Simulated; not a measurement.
# Sc2Al3Ge (P-6m2): the equilibrium volume, part 2 of 2

Aim: the volume at which the pressure of Sc2Al3Ge (P-6m2) vanishes.

DFT PBE, scalar-relativistic, plane waves, PAW. The steps go on from the part before.

## Step 4: Full relaxation once more, on the mesh of the new cell

Contents of input.yaml:

```yaml
crystal:
  lattice:
    - [4.4928692675, 0.0, 0.0]
    - [-2.2464346337, 3.8909389215, 0.0]
    - [0.0, 0.0, 6.2497211051]
  atoms:
    - { symbol: Al, position: [0.0, 0.0, 0.5] }
    - { symbol: Al, position: [0.3333333333, 0.6666666667, 0.0] }
    - { symbol: Al, position: [0.3333333333, 0.6666666667, 0.5] }
    - { symbol: Ge, position: [0.0, 0.0, 0.0] }
    - { symbol: Sc, position: [0.6666666667, 0.3333333333, 0.2503781809] }
    - { symbol: Sc, position: [0.6666666667, 0.3333333333, 0.7496218191] }
basis:
  ecutwfc: 420
kpoints:
  mp_grid: { grid: [9, 9, 6] }
hamiltonian:
  xc: pbe
scf:
  occupations: { method: gaussian, width: 0.05 }
output:
  forces: true
  stress: true
  eigenvalues: true
relax:
  adjacent_minimum: "off"
  f_tol: 0.01
  max_steps: 50
  cell: { stress_tol: 0.1 }
```

Started as:

```sh
$ dft run input.yaml --threads 8 --pin off --max-ram 14336MiB --backend cpu --events-out ev --progress --plain --runs-dir out
```

Log (excerpt; [...] marks lines left out):

```text
Warning: RAYON_NUM_THREADS=8 ignored (pool sized by the plan → 8); use --threads N
[...]
Pseudopotentials: kind: paw
Pseudopotential: Al, paw, valence charge 3, recommended cutoff 420 eV (normal), Al.paw
Pseudopotential: Ge, paw, valence charge 14, recommended cutoff 420 eV (normal), Ge.paw
Pseudopotential: Sc, paw, valence charge 11, recommended cutoff 420 eV (normal), Sc.paw
Functional definition: PBE
[...]
Crystal: 6 atoms, lattice volume = 109.254 Å³
Basis set: ecut = 420 eV, 2139 PW (Γ), exchange–correlation on 64×64×90 points (8 copies of the dense FFT grid, shifted against one another)
Bands: 29, of which v1, the nominal top of the filled ones, is band 23 counted from 1 (22 counted from 0)
Symmetry: 12 space group operations
Space group: P-6m2 (ITA 187), of the structure as read, at distance tolerance 4.8e-5 Å
k-points: 48 of 486 (time reversal used)
[...]
        0.000000       0.000000      -0.024102
  P = ⅓ Tr σ = -0.0503 GPa (-0.503 kbar)
--- Band table (eV; the first three rows and the last of 48) ---
[...]
--- Relaxed structure (3 steps of the walk, 3 accepted, 1 SCFs on fresh bases) ---
  F+E_penalty+E_count = -10181.78696101 eV   max|allowed force component| = 1.923e-3 eV/Å   (the final SCF, on the basis selected at the relaxed cell)
  cell:  # Å, volume = 109.3765 Å³
    - [4.482234200639847, -2.879917475226754e-11, 0.0]
    - [-2.2411171002949826, 3.881728683479944, 0.0]
    - [0.0, 0.0, 6.286431997164194]
  atoms:
    - { symbol: Al, position: [6.663785006674347e-34, 1.3089423515896485e-33, 0.4999999999999999] }
    - { symbol: Al, position: [0.33333333333333326, 0.6666666666666666, 0.0] }
    - { symbol: Al, position: [0.33333333333333326, 0.6666666666666666, 0.4999999999999999] }
    - { symbol: Ge, position: [5.532527763468874e-34, 1.5399321783390513e-33, 0.0] }
    - { symbol: Sc, position: [0.6666666666666665, 0.3333333333333333, 0.2501199006393503] }
    - { symbol: Sc, position: [0.6666666666666665, 0.3333333333333333, 0.7498800993606495] }
```

Run time: 17 s. Hardware: 8 threads of Arm Neoverse N1, shared host; peak memory 0.57 GiB.

Step by step:

| step | energy from step 1 (meV/atom) | largest force component (eV/Å) | pressure (GPa) | volume (Å³/atom) |
| --- | --- | --- | --- | --- |
| 1 | 0.0 | 0.015 | 0.01 | 18.209 |
| 2 | -0.2 | 0.026 | -0.27 | 18.278 |
| 3 | -0.2 | 0.002 | -0.05 | 18.229 |
| 4 | -0.2 | 0.002 | -0.05 | 18.229 |

Step 1 is the start. Step 4 repeats the geometry before it on a plane-wave basis chosen anew for the final cell, which leaves the energy as it was. The run keeps the 12 symmetry operations that it found, so it can't reach a distortion that breaks them.

Result: volume 18.229 Å³/atom, pressure -0.05 GPa, no gap.

## Step 5: Pressure against volume so far

| step | level | mesh | relaxed | volume (Å³/atom) | pressure (GPa) |
| --- | --- | --- | --- | --- | --- |
| 2 | PBE | 6×6×2 | nothing | 20.669 | -1.35 |
| 3 | PBE | 9×9×4 | all | 18.209 | 0.01 |
| 4 | PBE | 9×9×6 | all | 18.229 | -0.05 |

The cell before and after:

| cell as typed | before | after | change |
| --- | --- | --- | --- |
| a (Å) | 4.143 | 4.482 | +8.2 % |
| b (Å) | 4.143 | 4.482 | +8.2 % |
| c (Å) | 8.343 | 6.286 | -24.6 % |
| volume (Å³/atom) | 20.669 | 18.229 | -11.8 % |
| shortest distance (Å) | 2.392 | 2.588 | +8.2 % |
| space group | P-6m2 | P-6m2 | same |

## Step 6: Summary of results

This closing draws on all 2 parts. Changes of volume or cell count from the first structure of part 1.

| quantity | value |
| --- | --- |
| volume | 18.229 Å³/atom |
| pressure | -0.05 GPa |
| conventional cell | a = 4.482 Å, b = 4.482 Å, c = 6.286 Å, α = 90.00°, β = 90.00°, γ = 120.00° |
| gap on the mesh | none (metal) |

In words: From the first run shown, the volume went from 20.67 to 18.23 Å³/atom (-11.8 %) in 3 runs, where the pressure is zero within 0.05 GPa. The shape changed strongly (edges by +8, +8, -25 %), so the end may no longer be the structure type named at the start.
